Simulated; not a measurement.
# interstitial Li in Lu: molecular dynamics

The plan is to see whether the interstitial stays in its void or moves on. The start is relaxed first. Runs: 160 steps of 1 fs under a Nosé-Hoover thermostat at 1200 K; 220 steps of 1 fs under a Langevin thermostat at 1680 K. The host cell (hcp) has 12 atoms; the extra atom is the last.

Program: an electronic-structure code. Level of theory: DFT PBE, plane waves, PAW, scalar-relativistic, no spin polarisation. These are calculated values, not measurements.

## Step 1: The starting structure

The cell holds 13 atoms (LiLu12): a = 7.020 Å, b = 10.530 Å, c = 5.563 Å, α = 90.00°, β = 90.00°, γ = 120.00°.

Structure file:

```cif
data_structure
_symmetry_space_group_name_H-M 'P 1'
_symmetry_Int_Tables_number 1
_cell_length_a 7.0200
_cell_length_b 10.5300
_cell_length_c 5.5633
_cell_angle_alpha 90.000
_cell_angle_beta 90.000
_cell_angle_gamma 120.000
_cell_volume 356.15
loop_
_atom_site_label
_atom_site_type_symbol
_atom_site_fract_x
_atom_site_fract_y
_atom_site_fract_z
_atom_site_occupancy
Lu1 Lu 0.00000 0.00000 0.00000 1
Lu2 Lu 0.16667 0.22222 0.50000 1
Lu3 Lu 0.00000 0.33333 0.00000 1
Lu4 Lu 0.16667 0.55556 0.50000 1
Lu5 Lu 0.00000 0.66667 0.00000 1
Lu6 Lu 0.16667 0.88889 0.50000 1
Lu7 Lu 0.50000 0.00000 0.00000 1
Lu8 Lu 0.66667 0.22222 0.50000 1
Lu9 Lu 0.50000 0.33333 0.00000 1
Lu10 Lu 0.66667 0.55556 0.50000 1
Lu11 Lu 0.50000 0.66667 0.00000 1
Lu12 Lu 0.66667 0.88889 0.50000 1
Li1 Li 0.83067 0.11521 0.23858 1
```

## Step 2: Relaxing the start

The input, input.yaml:

```yaml
crystal:
  lattice:
    - [7.02, 0.0, 0.0]
    - [-5.265, 9.119248, 0.0]
    - [0.0, 0.0, 5.56335]
  atoms:
    - { symbol: Lu, position: [0.0, 0.0, 0.0] }
    - { symbol: Lu, position: [0.1666667, 0.2222222, 0.5] }
    - { symbol: Lu, position: [0.0, 0.3333333, 0.0] }
    - { symbol: Lu, position: [0.1666667, 0.5555556, 0.5] }
    - { symbol: Lu, position: [0.0, 0.6666667, 0.0] }
    - { symbol: Lu, position: [0.1666667, 0.8888889, 0.5] }
    - { symbol: Lu, position: [0.5, 0.0, 0.0] }
    - { symbol: Lu, position: [0.6666667, 0.2222222, 0.5] }
    - { symbol: Lu, position: [0.5, 0.3333333, 0.0] }
    - { symbol: Lu, position: [0.6666667, 0.5555556, 0.5] }
    - { symbol: Lu, position: [0.5, 0.6666667, 0.0] }
    - { symbol: Lu, position: [0.6666667, 0.8888889, 0.5] }
    - { symbol: Li, position: [0.8306722, 0.1152098, 0.23858] }
basis:
  ecutwfc: 420.0
kpoints:
  mp_grid: { grid: [3, 2, 3] }
hamiltonian:
  xc: pbe
scf:
  occupations: { method: fermi_dirac, width: 0.05 }
  lower_state_search: "off"
relax:
  f_tol: 0.08
  max_steps: 25
  adjacent_minimum: "off"
```

On the command line:

```
$ dft run input.yaml --threads 4 --pin off --max-ram 10240MiB --backend cpu --events-out ev --progress --plain --runs-dir out
```

Output, cut to the lines that bear on the results:

```text
Warning: RAYON_NUM_THREADS=4 ignored (pool sized by the plan → 4); use --threads N
[...]
Pseudopotentials: kind: paw
Pseudopotential: Lu, paw, valence charge 25, recommended cutoff 420 eV (normal), Lu.paw
Pseudopotential: Li, paw, valence charge 3, recommended cutoff 420 eV (normal), Li.paw
Functional definition: PBE
[...]
Crystal: 13 atoms, lattice volume = 356.150 Å³
Basis set: ecut = 420 eV, 6945 PW (Γ), exchange–correlation on 96×144×80 points (8 copies of the dense FFT grid, shifted against one another)
Bands: 182, of which v1, the nominal top of the filled ones, is band 152 counted from 1 (151 counted from 0)
Symmetry: 1 space group operations
Space group: P1 (ITA 1), of the structure as read, at distance tolerance 7.1e-5 Å
k-points: 10 of 18 (time reversal used)
[...]
SCF iter   1: F=—  HF=-176990.817214 eV  |F-HF|=—  |Δ(HF+E_count)|=         —  Δρ=3.70e-3  dr2=1.90e-1  ethr=1.77e-3  ⟨swp⟩=5.8  Hψ=6572  notcnv=0  defer=27
[...]
relax step   1: F+E_penalty+E_count = -176990.73878781 eV  Δ(F+E_penalty+E_count) = +0.000e0 eV  max|allowed force component| = 1.742e0 eV/Å  Δτ_max = 0.0000 Å  (7 SCF iters, dr2 threshold 1.00e-4 eV, accepted)
[...]
relax step   2: F+E_penalty+E_count = -176991.83771509 eV  Δ(F+E_penalty+E_count) = -1.099e0 eV  max|allowed force component| = 5.382e-1 eV/Å  Δτ_max = 0.1949 Å  (8 SCF iters, dr2 threshold 1.00e-4 eV, accepted)
[...]
SCF iter   8: F=-176991.962128 eV  HF=-176991.962133 eV  |F-HF|=5.58e-6  |Δ(HF+E_count)|=   3.06e-6  Δρ=5.78e-5  dr2=6.17e-6  ethr=5.98e-9  ⟨swp⟩=5.8  Hψ=10525  notcnv=0
[...]
[...]
```

## Step 3: The output, continued: start relaxed

The log, continued:

```text
relax step   3: F+E_penalty+E_count = -176991.96212784 eV  Δ(F+E_penalty+E_count) = -1.244e-1 eV  max|allowed force component| = 1.454e-1 eV/Å  Δτ_max = 0.1277 Å  (8 SCF iters, dr2 threshold 1.81e-5 eV, accepted)
preconditioner: auto → Kerker (q_TF=auto, 2.656 Å⁻¹)  [metal: Δε(μ)=0.016 eV  Ē_g=12.123 eV  σ=0.050 eV  W_gap=0.08  n_scr=108 (ndim 8)  ℏωp=32.7 eV  f_vac=0.000  D(μ)=19.17/eV (n_scr^D=192)]
relax step   4: F+E_penalty+E_count = -176991.97566117 eV  Δ(F+E_penalty+E_count) = -1.353e-2 eV  max|allowed force component| = 8.255e-2 eV/Å  Δτ_max = 0.0637 Å  (11 SCF iters, accepted)
preconditioner: auto → Kerker (q_TF=auto, 2.656 Å⁻¹)  [metal: Δε(μ)=0.040 eV  Ē_g=12.121 eV  σ=0.050 eV  W_gap=0.19  n_scr=108 (ndim 8)  ℏωp=32.7 eV  f_vac=0.000  D(μ)=18.81/eV (n_scr^D=190)]
relax step   5: F+E_penalty+E_count = -176991.99941150 eV  Δ(F+E_penalty+E_count) = -2.375e-2 eV  max|allowed force component| = 1.411e-1 eV/Å  Δτ_max = 0.1978 Å  (11 SCF iters, accepted)
preconditioner: auto → Kerker (q_TF=auto, 2.656 Å⁻¹)  [metal: Δε(μ)=0.041 eV  Ē_g=12.126 eV  σ=0.050 eV  W_gap=0.20  n_scr=108 (ndim 8)  ℏωp=32.7 eV  f_vac=0.000  D(μ)=19.46/eV (n_scr^D=192)]
relax step   6: F+E_penalty+E_count = -176992.02809799 eV  Δ(F+E_penalty+E_count) = -2.869e-2 eV  max|allowed force component| = 1.758e-1 eV/Å  Δτ_max = 0.1659 Å  (8 SCF iters, dr2 threshold 6.42e-6 eV, accepted)
preconditioner: auto → Kerker (q_TF=auto, 2.656 Å⁻¹)  [metal: Δε(μ)=0.028 eV  Ē_g=12.135 eV  σ=0.050 eV  W_gap=0.14  n_scr=108 (ndim 8)  ℏωp=32.7 eV  f_vac=0.000  D(μ)=19.98/eV (n_scr^D=196)]
relax step   7: F+E_penalty+E_count = -176992.04802838 eV  Δ(F+E_penalty+E_count) = -1.993e-2 eV  max|allowed force component| = 1.507e-1 eV/Å  Δτ_max = 0.1978 Å  (8 SCF iters, dr2 threshold 3.09e-5 eV, accepted)
preconditioner: auto → Kerker (q_TF=auto, 2.656 Å⁻¹)  [metal: Δε(μ)=0.025 eV  Ē_g=12.142 eV  σ=0.050 eV  W_gap=0.12  n_scr=108 (ndim 8)  ℏωp=32.7 eV  f_vac=0.000  D(μ)=21.13/eV (n_scr^D=208)]
relax step   8: F+E_penalty+E_count = -176992.04334988 eV  Δ(F+E_penalty+E_count) = +4.678e-3 eV  max|allowed force component| = 4.692e-1 eV/Å  Δτ_max = 0.1945 Å  (8 SCF iters, dr2 threshold 1.67e-5 eV, rejected (line search))
preconditioner: auto → Kerker (q_TF=auto, 2.656 Å⁻¹)  [metal: Δε(μ)=0.028 eV  Ē_g=12.143 eV  σ=0.050 eV  W_gap=0.14  n_scr=108 (ndim 8)  ℏωp=32.7 eV  f_vac=0.000  D(μ)=19.80/eV (n_scr^D=196)]
relax step   9: F+E_penalty+E_count = -176992.07662659 eV  Δ(F+E_penalty+E_count) = -2.860e-2 eV  max|allowed force component| = 5.174e-2 eV/Å  Δτ_max = 0.0946 Å  (11 SCF iters, accepted)
preconditioner: auto → Kerker (q_TF=auto, 2.656 Å⁻¹)  [metal: Δε(μ)=0.032 eV  Ē_g=12.143 eV  σ=0.050 eV  W_gap=0.16  n_scr=108 (ndim 8)  ℏωp=32.7 eV  f_vac=0.000  D(μ)=20.73/eV (n_scr^D=204)]
relax step  10: F+E_penalty+E_count = -176992.08528061 eV  Δ(F+E_penalty+E_count) = -8.654e-3 eV  max|allowed force component| = 7.119e-2 eV/Å  Δτ_max = 0.0990 Å  (11 SCF iters, accepted)
preconditioner: auto → Kerker (q_TF=auto, 2.656 Å⁻¹)  [metal: Δε(μ)=0.024 eV  Ē_g=12.147 eV  σ=0.050 eV  W_gap=0.12  n_scr=108 (ndim 8)  ℏωp=32.7 eV  f_vac=0.000  D(μ)=20.65/eV (n_scr^D=204)]
[...]
SCF iter   7: F=—  HF=-176992.089141 eV  |F-HF|=—  |Δ(HF+E_count)|=   1.06e-7  Δρ=2.43e-5  dr2=2.60e-6  ethr=2.98e-9  ⟨swp⟩=3.8  Hψ=4705  notcnv=0  defer=141
SCF iter   8: F=—  HF=-176992.089139 eV  |F-HF|=—  |Δ(HF+E_count)|=   1.61e-6  Δρ=1.25e-5  dr2=7.37e-7  ethr=8.58e-10  ⟨swp⟩=3.0  Hψ=4095  notcnv=0  defer=141
SCF iter   9: F=—  HF=-176992.089139 eV  |F-HF|=—  |Δ(HF+E_count)|=   3.50e-7  Δρ=5.02e-6  dr2=1.13e-7  ethr=2.43e-10  ⟨swp⟩=2.2  Hψ=3391  notcnv=0  defer=141
SCF iter  10: F=-176992.089139 eV  HF=-176992.089139 eV  |F-HF|=2.83e-8  |Δ(HF+E_count)|=   8.56e-9  Δρ=1.64e-6  dr2=1.14e-8  ethr=3.30e-11  ⟨swp⟩=6.0  Hψ=9382  notcnv=0
SCF 11 converged in 10 iterations: F = -176992.089139 eV  dr2 = 1.14e-8
relax step  11: F+E_penalty+E_count = -176992.08913860 eV  Δ(F+E_penalty+E_count) = -3.858e-3 eV  max|allowed force component| = 5.233e-2 eV/Å  Δτ_max = 0.1056 Å  (10 SCF iters, accepted)
SCF converged after 10 iterations
Free energy (F): -176992.089139 eV
Harris-Foulkes:  -176992.089139 eV  (|F-HF|=2.83e-8)
Internal energy: -176991.922556 eV  (E = F + TS)
E sigma→0 (E₀):  -176992.005847 eV
Entropy (-TS):   -0.166583 eV (-12.814 meV/atom)
Fermi energy:    13.534021 eV
--- Per-component energies (eV) ---
  E_band       = -141.699285
  E_kinetic    = 5043.736521
  E_local      = -81693.583829  (includes V_loc(G=0)·N_el)
  E_nonlocal   = 6887.172205
  E_hartree    = 34259.465562
  E_xc         = -2625.994230
  E_vxc        = -3109.327520  (∫ρ·V_xc dr)
  E_paw        = -88514.091660  (= ΣΔE_a)
  E_vpaw       = 4211.383001  (= ΣTr[D̂ρ^β])
  E_aug_tail   = 0.000441  (compensation charges beyond the density's cutoff)
  E_ewald      = -50348.627566
  E_smearing   = -0.166583  (= −TS)
  E_closure    = -0.000000  (closes the sum)
  Σ components = -176992.089139   (vs F -176992.089139, Δ=0.00e0)
--- Forces (eV/Å), atoms counted from 1 ---
  atom   1  Lu     0.05232692    -0.00864755     0.01671743
  atom   2  Lu     0.01682001     0.02107388    -0.00123002
  atom   3  Lu     0.00106323    -0.03898807     0.01654622
  atom   4  Lu    -0.00048899     0.00695857    -0.00578457
  atom   5  Lu    -0.00460714    -0.00794285     0.00377747
  atom   6  Lu    -0.00615073     0.01550971    -0.01371035
  atom   7  Lu    -0.04495913     0.00505828     0.01875556
  atom   8  Lu    -0.01514906     0.02219920    -0.00386945
  atom   9  Lu     0.00368848    -0.00100736    -0.00694752
  atom  10  Lu    -0.00014247    -0.00691843    -0.00402575
  atom  11  Lu     0.00247565     0.00295123    -0.00768232
  atom  12  Lu     0.00144858    -0.04814697    -0.00403094
  atom  13  Li    -0.00631602     0.03789568    -0.00851694
  max |Σ_I F_I| component: 9.33e-6 eV/Å
--- Relaxed structure (11 steps of the walk, 10 accepted, 0 SCFs on fresh bases) ---
  F+E_penalty+E_count = -176992.08913860 eV   max|allowed force component| = 5.233e-2 eV/Å
  atoms:
    - { symbol: Lu, position: [0.008937414684971584, -0.027456261626108498, 0.0015955817923531369] }
    - { symbol: Lu, position: [0.16798070486305117, 0.2216508623920906, 0.5233125248027964] }
    - { symbol: Lu, position: [0.046524763854760315, 0.38526605895589233, 0.009130965760378895] }
    - { symbol: Lu, position: [0.177245974633373, 0.5672338118381544, 0.5124633859009069] }
    - { symbol: Lu, position: [-0.010401683071726509, 0.6625204584059295, 0.01107128537979108] }
    - { symbol: Lu, position: [0.15726503807962888, 0.8813580674176698, 0.504018365267837] }
    - { symbol: Lu, position: [0.44347280695475993, -0.03015797206021418, 0.00047918092447472616] }
    - { symbol: Lu, position: [0.6689141816014628, 0.22433499426157588, 0.5253539753407375] }
    - { symbol: Lu, position: [0.49390745425258364, 0.3220163348355487, 0.025632676543843394] }
    - { symbol: Lu, position: [0.6575835878360512, 0.5497834399817083, 0.5186587947480921] }
    - { symbol: Lu, position: [0.5111868927405316, 0.6779279329235665, 0.016511055503384713] }
    - { symbol: Lu, position: [0.6704196215653854, 0.8916084897159195, 0.5121937017639213] }
    - { symbol: Li, position: [0.8376356420051673, 0.12245698295826747, 0.0781585062714825] }
```

It took 1.9 min on 4 threads of Intel Xeon 6975P-C (Granite Rapids), shared host; peak memory 1.7 GiB.

Step by step:

| step | energy from step 1 (eV/cell) | largest force component (eV/Å) |
| --- | --- | --- |
| 1 | 0.0000 | 1.7420 |
| 2 | -1.0989 | 0.5382 |
| 3 | -1.2233 | 0.1454 |
| 4 | -1.2369 | 0.0825 |
| 5 | -1.2606 | 0.1411 |
| 6 | -1.2893 | 0.1758 |
| 7 | -1.3092 | 0.1507 |
| 8x | -1.3046 | 0.4692 |
| 9 | -1.3378 | 0.0517 |
| 10 | -1.3465 | 0.0712 |
| 11 | -1.3504 | 0.0523 |

Step 1 is the start. 1 step was tried and not accepted (marked x).

The atom that moved most is Li13, by 0.89 Å.

## Step 4: Run 1

160 steps of 1 fs under a Nosé-Hoover thermostat at 1200 K, from the relaxed start.

The input, input.yaml:

```yaml
crystal:
  lattice:
    - [7.02, 0.0, 0.0]
    - [-5.265, 9.119248, 0.0]
    - [0.0, 0.0, 5.56335]
  atoms:
    - { symbol: Lu, position: [0.00893741, -0.02745626, 0.00159558] }
    - { symbol: Lu, position: [0.1679807, 0.22165086, 0.52331252] }
    - { symbol: Lu, position: [0.04652476, 0.38526606, 0.00913097] }
    - { symbol: Lu, position: [0.17724597, 0.56723381, 0.51246339] }
    - { symbol: Lu, position: [-0.01040168, 0.66252046, 0.01107129] }
    - { symbol: Lu, position: [0.15726504, 0.88135807, 0.50401837] }
    - { symbol: Lu, position: [0.44347281, -0.03015797, 0.00047918] }
    - { symbol: Lu, position: [0.66891418, 0.22433499, 0.52535398] }
    - { symbol: Lu, position: [0.49390745, 0.32201633, 0.02563268] }
    - { symbol: Lu, position: [0.65758359, 0.54978344, 0.51865879] }
    - { symbol: Lu, position: [0.51118689, 0.67792793, 0.01651106] }
    - { symbol: Lu, position: [0.67041962, 0.89160849, 0.5121937] }
    - { symbol: Li, position: [0.83763564, 0.12245698, 0.07815851] }
basis:
  ecutwfc: 420.0
kpoints:
  mp_grid: { grid: [3, 2, 3] }
hamiltonian:
  xc: pbe
scf:
  occupations: { method: fermi_dirac, width: 0.05 }
  lower_state_search: "off"
md:
  timestep: 1
  n_steps: 160
  ensemble: nvt_nose_hoover
  temperature: 1200.0
  initial_velocities: maxwell_boltzmann
  seed: 30576
  nose_hoover: { tau: 100.0, chain_length: 5 }
```

On the command line:

```
$ dft run input.yaml --threads 4 --pin off --max-ram 10240MiB --backend cpu --events-out ev --progress --plain --runs-dir out
```

Output, cut to the lines that bear on the results:

```text
Warning: md: disabling space-group detection — thermal motion breaks the input geometry's symmetry, so no spatial operation reduces the k-mesh or symmetrises the density; time reversal is kept, so that k and −k are solved as one point where they differ and the mesh holds both, and exact [...]
Warning: RAYON_NUM_THREADS=4 ignored (pool sized by the plan → 4); use --threads N
[...]
Pseudopotentials: kind: paw
Pseudopotential: Lu, paw, valence charge 25, recommended cutoff 420 eV (normal), Lu.paw
Pseudopotential: Li, paw, valence charge 3, recommended cutoff 420 eV (normal), Li.paw
[...]
md step    27: t =    27.00 fs  T =   958.0 K  F+E_penalty+E_count = -176991.70740441 eV  E_kin = 1.485908 eV  conserved = -176990.22770413 eV  (3 SCF iters)
[...]
md step    36: t =    36.00 fs  T =   837.4 K  F+E_penalty+E_count = -176991.51153615 eV  E_kin = 1.298917 eV  conserved = -176990.22774356 eV  (3 SCF iters)
md step    37: t =    37.00 fs  T =   819.7 K  F+E_penalty+E_count = -176991.48272758 eV  E_kin = 1.271393 eV  conserved = -176990.22773732 eV  (2 SCF iters)
md step    38: t =    38.00 fs  T =   801.1 K  F+E_penalty+E_count = -176991.45260403 eV  E_kin = 1.242612 eV  conserved = -176990.22772907 eV  (3 SCF iters)
```

[end of part 1 of 3]
